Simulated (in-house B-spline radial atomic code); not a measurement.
# Mt⁵⁺: ionisation energy by several methods

How far do functionals differ on the ionisation energy of Mt⁵⁺? Each run solves Mt⁵⁺ and then the next ion ([Rn] 5f14 6d3).

The numbers are computed with in-house B-spline radial atomic code version 1 (Dirac-Coulomb, several functionals, exact exchange averaged over the configuration; spherical all-electron atom at the radial basis limit), except any that are marked as measured or tabulated.

## 1. What is computed

* element: meitnerium (Z = 109)
* charge: +5
* electrons: 104
* configuration: [Rn] 5f14 6d4
* nucleus: Fermi, rms radius 6.020 fm

Outer shells as boxes (Hund's rule):

[Rn] 5f14 6d4
```
[Rn] core
5f [↑↓][↑↓][↑↓][↑↓][↑↓][↑↓][↑↓]
6d [↑ ][↑ ][↑ ][↑ ][  ]
```

The boxes only draw the filling; these runs are spin-restricted and spherical.

The configuration is taken from the isoelectronic series, and need not be the lowest at this charge.

## 2. BHandHLYP, a global hybrid

Settings, as recorded:

```ini
Z = 109
electrons = 104.0
configuration = [Rn] 5f14 6d4
hamiltonian = dirac
method = bhandhlyp
spin_polarised = False
nucleus = fermi
rms_radius = 6.019619753085271
mass_number = 277
atomic_mass = 277.153525
speed_of_light = 137.035999084
exact_exchange = averaged over the configuration
```

Launch:

```console
$ python run_scf.py task.json out
```

The settings of every run stand in task.json; they run in order.

From the run's result record (rounded, not every field):

```text
{
  "status": "converged",
  "scf [iteration, energy, orbital gradient]": [
    [1, -43925.2904443, 3.46],
    [2, -43934.6350722, 0.298],
    [3, -43936.1870434, 0.13],
    [4, -43936.2863015, 0.0506],
    [5, -43936.297917, 0.0136],
    [6, -43936.2992783, 0.00107],
    [7, -43936.2992873, 0.000227],
    [8, -43936.2992884, 2.6e-05],
    [9, -43936.2992884, 6.48e-07]
  ],
  "energy [hartree]": {"total": -43936.2992884, "kinetic": 60840.2349729, "nuclear": -119724.13811, "coulomb": 15601.8440376, "exact_exchange": -318.959580813, "xc": -335.280607838},
  "breit [hartree]": {"gaunt": 79.703, "retardation": -8.137409, "frequency_dependence": -2.247181},
  "qed [hartree]": {"self_energy": 75.05199, "uehling": -25.38167, "wichmann_kroll": 1.577444},
  "recoil [hartree]": 0.04344957,
  "total_with_corrections [hartree]": -43815.6896617,
  "orbitals [hartree, bohr; first row names the columns]": [
    ["name", "occ", "eps", "<r>", "<r^2>", "<1/r>", "r_max", "density_at_nucleus", "small_component", "breit_shift", "self_energy", "hyperfine_A/g_I (MHz)"],
    ["1s1/2", 2.0, -6554.6192, 0.010344, 0.00015514, 173.6, 0.0056775, 8412100.0, 0.192, 34.832, 26.99, 1166300000.0],
    ["2s1/2", 2.0, -1319.8555, 0.042444, 0.0022135, 46.033, 0.036504, 1737100.0, 0.047046, 5.1756, 5.1309, 219900000.0],
    ["2p1/2", 2.0, -1283.0742, 0.033222, 0.0014443, 46.449, 0.02427, 334180.0, 0.047586, 8.2976, 1.2816, 84221000.0],
    ["2p3/2", 4.0, -941.29336, 0.046058, 0.0025924, 27.822, 0.035726, "-", 0.036657, 4.5065, 0.63626, 2861000.0],
    ["3s1/2", 2.0, -354.19746, 0.11204, 0.014555, 16.246, 0.10466, 427790.0, 0.016493, 1.3026, 1.2091, 53364000.0],
    ["3p1/2", 2.0, -336.58572, 0.10389, 0.012771, 16.251, 0.095499, 92764.0, 0.016552, 1.9421, 0.35069, 21480000.0],
    ["3p3/2", 4.0, -254.17875, 0.12672, 0.018731, 11.301, 0.11772, "-", 0.013322, 1.0942, 0.19306, 734010.0],
    ["3d3/2", 4.0, -226.82441, 0.10824, 0.013768, 11.191, 0.089257, "-", 0.013201, 0.99762, 0.006476, 391120.0],
    ["3d5/2", 6.0, -212.29665, 0.11455, 0.015293, 10.41, 0.094788, "-", 0.012501, 0.77058, 0.033741, 137950.0],
    ["4s1/2", 2.0, -101.93432, 0.24069, 0.065632, 6.9205, 0.23186, 123490.0, 0.0063555, 0.3934, 0.34618, 15347000.0],
    ["4p1/2", 2.0, -93.418593, 0.23649, 0.06392, 6.8359, 0.22633, 26972.0, 0.0062768, 0.55736, 0.098055, 6127200.0],
    ["4p3/2", 4.0, -70.095342, 0.27814, 0.087973, 5.1692, 0.26699, "-", 0.0050656, 0.3048, 0.054443, 210400.0],
    ["4d3/2", 4.0, -56.832696, 0.27003, 0.084017, 4.9966, 0.25317, "-", 0.0048282, 0.25766, 0.0031183, 105940.0],
    ["4d5/2", 6.0, -52.946046, 0.28138, 0.091001, 4.7184, 0.2639, "-", 0.004564, 0.19684, 0.0099759, 37167.0],
    ["5s1/2", 2.0, -27.538132, 0.48086, 0.2588, 3.1674, 0.46469, 35841.0, 0.0023287, 0.11837, 0.10024, 4449200.0],
    ["5p1/2", 2.0, -23.772989, 0.4904, 0.27039, 3.0619, 0.47017, 7569.5, 0.0022225, 0.15746, 0.027239, 1710500.0],
    ["5p3/2", 4.0, -17.28597, 0.57336, 0.36905, 2.4238, 0.54732, "-", 0.0017427, 0.082376, 0.014788, 57405.0],
    ["4f5/2", 6.0, -35.52011, 0.2612, 0.078815, 4.4952, 0.2168, "-", 0.0042018, 0.14429, -0.0018921, 20206.0],
    ["4f7/2", 8.0, -34.397053, 0.26651, 0.081899, 4.3915, 0.22136, "-", 0.0040922, 0.11588, 0.0015964, 10534.0],
    ["5d3/2", 4.0, -11.761164, 0.61186, 0.4245, 2.2136, 0.56901, "-", 0.0015025, 0.061028, 0.00082854, 25549.0],
    ["5d5/2", 6.0, -10.816509, 0.63784, 0.46107, 2.0997, 0.59171, "-", 0.0013997, 0.045739, 0.002419, 8829.3],
    ["6s1/2", 2.0, -6.569097, 1.0028, 1.1207, 1.3862, 0.93732, 8375.6, 0.00065872, 0.028115, 0.023409, 1039400.0],
    ["6p1/2", 2.0, -5.2250638, 1.0731, 1.288, 1.281, 0.98879, 1605.2, 0.00057656, 0.033344, 0.0057604, 362260.0],
    ["6p3/2", 4.0, -3.8990283, 1.2896, 1.8566, 1.0129, 1.1786, "-", 0.00040127, 0.015405, 0.0027744, 10785.0],
    ["5f5/2", 6.0, -4.3403665, 0.76223, 0.67772, 1.7055, 0.64855, "-", 0.0009702, 0.022906, -0.00030785, 3365.6],
    ["5f7/2", 8.0, -4.1549043, 0.7807, 0.71132, 1.6609, 0.66183, "-", 0.00092989, 0.017671, 0.00026603, 1722.8],
    ["6d3/2", 1.6, -2.352281, 1.6057, 2.9046, 0.7979, 1.4101, "-", 0.00025464, 0.0078723, 0.00010968, 3359.0],
    ["6d5/2", 2.4, -2.2423521, 1.683, 3.186, 0.75536, 1.4803, "-", 0.00023035, 0.0056734, 0.00030848, 1124.6]
  ],
  "sum_r [bohr^k]": {"-1": 1099.06, "1": 48.19799, "2": 44.20909},
  "density_at_nucleus [bohr^-3]": 22415540.0,
  "radius_at_0.001 [bohr]": 3.245,
  "radius_enclosing_fraction [bohr]": {"0.5": 0.2984, "0.9": 1.083, "0.99": 2.079},
  "slater [hartree]": {
    "F0(6p1/2,6p1/2)": 0.83704,
    "F0(6p1/2,6p3/2)": 0.75377,
    "G2(6p1/2,6p3/2)": 0.36002,
    "F0(6p1/2,6d3/2)": 0.64904,
    "G1(6p1/2,6d3/2)": 0.28916,
    "F0(6p1/2,6d5/2)": 0.62551,
    "G3(6p1/2,6d5/2)": 0.15905,
    "F0(6p3/2,6p3/2)": 0.69695,
    "F2(6p3/2,6p3/2)": 0.38371,
    "F0(6p3/2,6d3/2)": 0.61541,
    "F2(6p3/2,6d3/2)": 0.32251,
    "G1(6p3/2,6d3/2)": 0.39068,
    "G3(6p3/2,6d3/2)": 0.2469,
    "F0(6p3/2,6d5/2)": 0.59627,
    "F2(6p3/2,6d5/2)": 0.30573,
    "G1(6p3/2,6d5/2)": 0.35554,
    "G3(6p3/2,6d5/2)": 0.22538,
    "F0(6d3/2,6d3/2)": 0.56066,
    "F2(6d3/2,6d3/2)": 0.30472,
    "F0(6d3/2,6d5/2)": 0.54717,
    "F2(6d3/2,6d5/2)": 0.29712,
    "G2(6d3/2,6d5/2)": 0.29579,
    "G4(6d3/2,6d5/2)": 0.20103,
    "F0(6d5/2,6d5/2)": 0.53493,
    "F2(6d5/2,6d5/2)": 0.29164,
    "F4(6d5/2,6d5/2)": 0.19818
  },
  "ionisation_energy [hartree]": 2.39824348,
  "ionisation_energy_with_corrections [hartree]": 2.39808448
}
```

Run time: 2.4 s. Hardware: 1 thread, shared host.

The run also solves the next ion with the same method; the record keeps the difference, ionisation_energy. radius_at_0.001 is where the density falls to 0.001 electrons per bohr³.

Radial density 4πr²n(r) and radial functions P(r) = rR(r):

| r (bohr) | 4πr²n | 6p3/2 | 6d5/2 |
| --- | --- | --- | --- |
| 0.00134 | 82.82 | 0.0046 | 0.0000 |
| 0.00208 | 121.3 | 0.0098 | 0.0001 |
| 0.00324 | 162.3 | 0.0207 | 0.0004 |
| 0.00503 | 189.7 | 0.0419 | 0.0012 |
| 0.00783 | 186.8 | 0.0801 | 0.0040 |
| 0.0122 | 164.5 | 0.1387 | 0.0123 |
| 0.0189 | 175.6 | 0.2011 | 0.0344 |
| 0.0294 | 217.6 | 0.2071 | 0.0848 |
| 0.0458 | 194.2 | 0.0557 | 0.1678 |
| 0.0712 | 197.7 | -0.2213 | 0.2208 |
| 0.111 | 205.9 | -0.2280 | 0.0844 |
| 0.172 | 153.8 | 0.2578 | -0.2301 |
| 0.268 | 149.3 | 0.2588 | -0.2012 |
| 0.416 | 68.18 | -0.5137 | 0.3342 |
| 0.648 | 58.96 | -0.1079 | 0.2814 |
| 1.01 | 25.44 | 0.9707 | -0.5450 |
| 1.57 | 8.181 | 0.8176 | -0.8899 |
| 2.44 | 1.079 | 0.2063 | -0.4831 |
| 3.79 | 0.02812 | 0.0128 | -0.0891 |
| 5.89 | 3.374e-05 | 0.0001 | -0.0032 |

Clear maxima of the radial density (full grid of the record): 0.0063, 0.029, 0.089, 0.21 bohr.

## 3. ωB97X, a range-separated hybrid

The settings differ from step 2 so:

```diff
@@ -4,3 +4,3 @@
 hamiltonian = dirac
-method = bhandhlyp
+method = wb97x
 spin_polarised = False
```

Results of the run:

```text
{
  "status": "converged",
  "iterations": 10,
  "energy [hartree]": {"total": -43943.7797636, "kinetic": 60876.0864487, "nuclear": -119762.226119, "coulomb": 15604.099033, "exact_exchange": -114.943350335, "xc": -546.795776188},
  "breit [hartree]": {"gaunt": 79.74172, "retardation": -8.141056, "frequency_dependence": -2.239555},
  "qed [hartree]": {"self_energy": 75.1224, "uehling": -25.41608, "wichmann_kroll": 1.578844},
  "recoil [hartree]": 0.04340952,
  "total_with_corrections [hartree]": -43823.0900763,
  "orbitals [hartree, bohr; first row names the columns]": [
    ["name", "occ", "eps", "<r>"],
    ["1s1/2", 2.0, -6541.7635, 0.010344],
    ["2s1/2", 2.0, -1314.5201, 0.042448],
    ["2p1/2", 2.0, -1278.8482, 0.033203],
    ["2p3/2", 4.0, -937.20638, 0.046052],
    ["3s1/2", 2.0, -351.53355, 0.11206],
    ["3p1/2", 2.0, -334.27453, 0.10386],
    ["3p3/2", 4.0, -252.11401, 0.12674],
    ["3d3/2", 4.0, -225.1037, 0.1082],
    ["3d5/2", 6.0, -210.5896, 0.11451],
    ["4s1/2", 2.0, -100.56828, 0.24069],
    ["4p1/2", 2.0, -92.209483, 0.2364],
    ["4p3/2", 4.0, -69.028949, 0.27844],
    ["4d3/2", 4.0, -55.986574, 0.27023],
    ["4d5/2", 6.0, -52.12984, 0.28164],
    ["5s1/2", 2.0, -27.008466, 0.47983],
    ["5p1/2", 2.0, -23.329442, 0.48909],
    ["5p3/2", 4.0, -16.863031, 0.57323],
    ["4f5/2", 6.0, -34.986701, 0.26138],
    ["4f7/2", 8.0, -33.867394, 0.26672],
    ["5d3/2", 4.0, -11.48607, 0.61125],
    ["5d5/2", 6.0, -10.552675, 0.63741],
    ["6s1/2", 2.0, -6.4713169, 0.99956],
    ["6p1/2", 2.0, -5.1797525, 1.0712],
    ["6p3/2", 4.0, -3.8820117, 1.2909],
    ["5f5/2", 6.0, -4.2849334, 0.76292],
    ["5f7/2", 8.0, -4.1016847, 0.78144],
    ["6d3/2", 1.6, -2.3817372, 1.6009],
    ["6d5/2", 2.4, -2.2684046, 1.6761]
  ],
  "sum_r [bohr^k]": {"-1": 1099.412, "1": 48.17398, "2": 44.10763},
  "ionisation_energy [hartree]": 2.39302037,
  "ionisation_energy_with_corrections [hartree]": 2.39280158
}
```

It took 8.2 s on 1 thread, shared host.

## 4. CAM-B3LYP, a range-separated hybrid

The settings differ from step 3 so:

```diff
@@ -4,3 +4,3 @@
 hamiltonian = dirac
-method = wb97x
+method = camb3lyp
 spin_polarised = False
```

Results of the run:

```text
{
  "status": "converged",
  "iterations": 10,
  "energy [hartree]": {"total": -43943.2928638, "kinetic": 60872.373393, "nuclear": -119756.87253, "coulomb": 15602.5362833, "exact_exchange": -129.804211941, "xc": -531.525798006},
  "breit [hartree]": {"gaunt": 79.74378, "retardation": -8.141748, "frequency_dependence": -2.240676},
  "qed [hartree]": {"self_energy": 75.10503, "uehling": -25.40705, "wichmann_kroll": 1.578575},
  "recoil [hartree]": 0.04340992,
  "total_with_corrections [hartree]": -43822.611536,
  "orbitals [hartree, bohr; first row names the columns]": [
    ["name", "occ", "eps", "<r>"],
    ["1s1/2", 2.0, -6543.1686, 0.010344],
    ["2s1/2", 2.0, -1315.0209, 0.042447],
    ["2p1/2", 2.0, -1279.3493, 0.033202],
    ["2p3/2", 4.0, -937.62175, 0.046051],
    ["3s1/2", 2.0, -351.74607, 0.11206],
    ["3p1/2", 2.0, -334.48058, 0.10385],
    ["3p3/2", 4.0, -252.27673, 0.12673],
    ["3d3/2", 4.0, -225.23364, 0.10819],
    ["3d5/2", 6.0, -210.7154, 0.11451],
    ["4s1/2", 2.0, -100.65783, 0.2407],
    ["4p1/2", 2.0, -92.290906, 0.23641],
    ["4p3/2", 4.0, -69.095406, 0.27842],
    ["4d3/2", 4.0, -56.03042, 0.27022],
    ["4d5/2", 6.0, -52.17121, 0.28163],
    ["5s1/2", 2.0, -27.022953, 0.47984],
    ["5p1/2", 2.0, -23.337096, 0.48909],
    ["5p3/2", 4.0, -16.862425, 0.57312],
    ["4f5/2", 6.0, -34.996053, 0.26139],
    ["4f7/2", 8.0, -33.876659, 0.26673],
    ["5d3/2", 4.0, -11.47035, 0.61118],
    ["5d5/2", 6.0, -10.534976, 0.63736],
    ["6s1/2", 2.0, -6.4417481, 1.0002],
    ["6p1/2", 2.0, -5.1483888, 1.0719],
    ["6p3/2", 4.0, -3.8515818, 1.2912],
    ["5f5/2", 6.0, -4.2488002, 0.76324],
    ["5f7/2", 8.0, -4.0653605, 0.78185],
    ["6d3/2", 1.6, -2.3514455, 1.6076],
    ["6d5/2", 2.4, -2.2386598, 1.6851]
  ],
  "sum_r [bohr^k]": {"-1": 1099.362, "1": 48.21443, "2": 44.2684},
  "ionisation_energy [hartree]": 2.40644673,
  "ionisation_energy_with_corrections [hartree]": 2.40621246
}
```

Wall time 8.3 s (1 thread, shared host).

## 5. B97-1, a global hybrid

The settings differ from step 4 so:

```diff
@@ -4,3 +4,3 @@
 hamiltonian = dirac
-method = camb3lyp
+method = b97_1
 spin_polarised = False
```

Results of the run:

```text
{
  "status": "converged",
  "iterations": 10,
  "energy [hartree]": {"total": -43940.7401559, "kinetic": 60864.7603267, "nuclear": -119749.866892, "coulomb": 15603.2982095, "exact_exchange": -133.960767351, "xc": -524.971032698},
  "breit [hartree]": {"gaunt": 79.72822, "retardation": -8.139977, "frequency_dependence": -2.240264},
  "qed [hartree]": {"self_energy": 75.09994, "uehling": -25.40535, "wichmann_kroll": 1.578401},
  "recoil [hartree]": 0.04341448,
  "total_with_corrections [hartree]": -43820.075766,
  "orbitals [hartree, bohr; first row names the columns]": [
    ["name", "occ", "eps", "<r>"],
    ["1s1/2", 2.0, -6543.0254, 0.010345],
    ["2s1/2", 2.0, -1315.1387, 0.04245],
    ["2p1/2", 2.0, -1279.2824, 0.033209],
    ["2p3/2", 4.0, -937.69734, 0.046055],
    ["3s1/2", 2.0, -351.80362, 0.11207],
    ["3p1/2", 2.0, -334.4928, 0.10387],
    ["3p3/2", 4.0, -252.31466, 0.12674],
    ["3d3/2", 4.0, -225.25983, 0.10821],
    ["3d5/2", 6.0, -210.74413, 0.11452],
    ["4s1/2", 2.0, -100.64177, 0.24073],
    ["4p1/2", 2.0, -92.264862, 0.23644],
    ["4p3/2", 4.0, -69.067759, 0.27847],
    ["4d3/2", 4.0, -55.99878, 0.27025],
    ["4d5/2", 6.0, -52.138534, 0.28166],
    ["5s1/2", 2.0, -26.979352, 0.47976],
    ["5p1/2", 2.0, -23.287869, 0.48903],
    ["5p3/2", 4.0, -16.801939, 0.57318],
    ["4f5/2", 6.0, -34.957826, 0.26138],
    ["4f7/2", 8.0, -33.837968, 0.26672],
    ["5d3/2", 4.0, -11.405977, 0.61121],
    ["5d5/2", 6.0, -10.468992, 0.63747],
    ["6s1/2", 2.0, -6.3771117, 0.99937],
    ["6p1/2", 2.0, -5.0841777, 1.0709],
    ["6p3/2", 4.0, -3.783411, 1.2891],
    ["5f5/2", 6.0, -4.1803428, 0.7634],
    ["5f7/2", 8.0, -3.9968322, 0.78201],
    ["6d3/2", 1.6, -2.2828898, 1.6024],
    ["6d5/2", 2.4, -2.1672576, 1.6791]
  ],
  "sum_r [bohr^k]": {"-1": 1099.298, "1": 48.18341, "2": 44.14567},
  "ionisation_energy [hartree]": 2.40097952,
  "ionisation_energy_with_corrections [hartree]": 2.40077506
}
```

Run time: 2.2 s. Hardware: 1 thread, shared host.

## 6. The ladder

| method | rung | total energy (hartree) | ΔSCF (eV) | with Breit, QED, recoil (eV) | −ε highest (eV) |
| --- | --- | --- | --- | --- | --- |
| BHandHLYP | global hybrid | -43936.2993 | 65.260 | 65.255 | 61.018 (6d5/2) |
| B97-1 | global hybrid | -43940.7402 | 65.334 | 65.328 | 58.974 (6d5/2) |
| ωB97X | range-separated hybrid | -43943.7798 | 65.117 | 65.111 | 61.726 (6d5/2) |
| CAM-B3LYP | range-separated hybrid | -43943.2929 | 65.483 | 65.476 | 60.917 (6d5/2) |

For the ionisation energy the methods span 0.365 eV, from ωB97X (65.111 eV) to CAM-B3LYP (65.476 eV), which is 0.56 % of the mean. No tabulated value is at hand. 

What each method cost (CPU seconds, one thread, shared host; runs marked * also made radial tables):

| method | CPU time |
| --- | --- |
| B97-1 | 2.2 s |
| BHandHLYP* | 2.4 s |
| ωB97X | 8.2 s |
| CAM-B3LYP | 8.3 s |
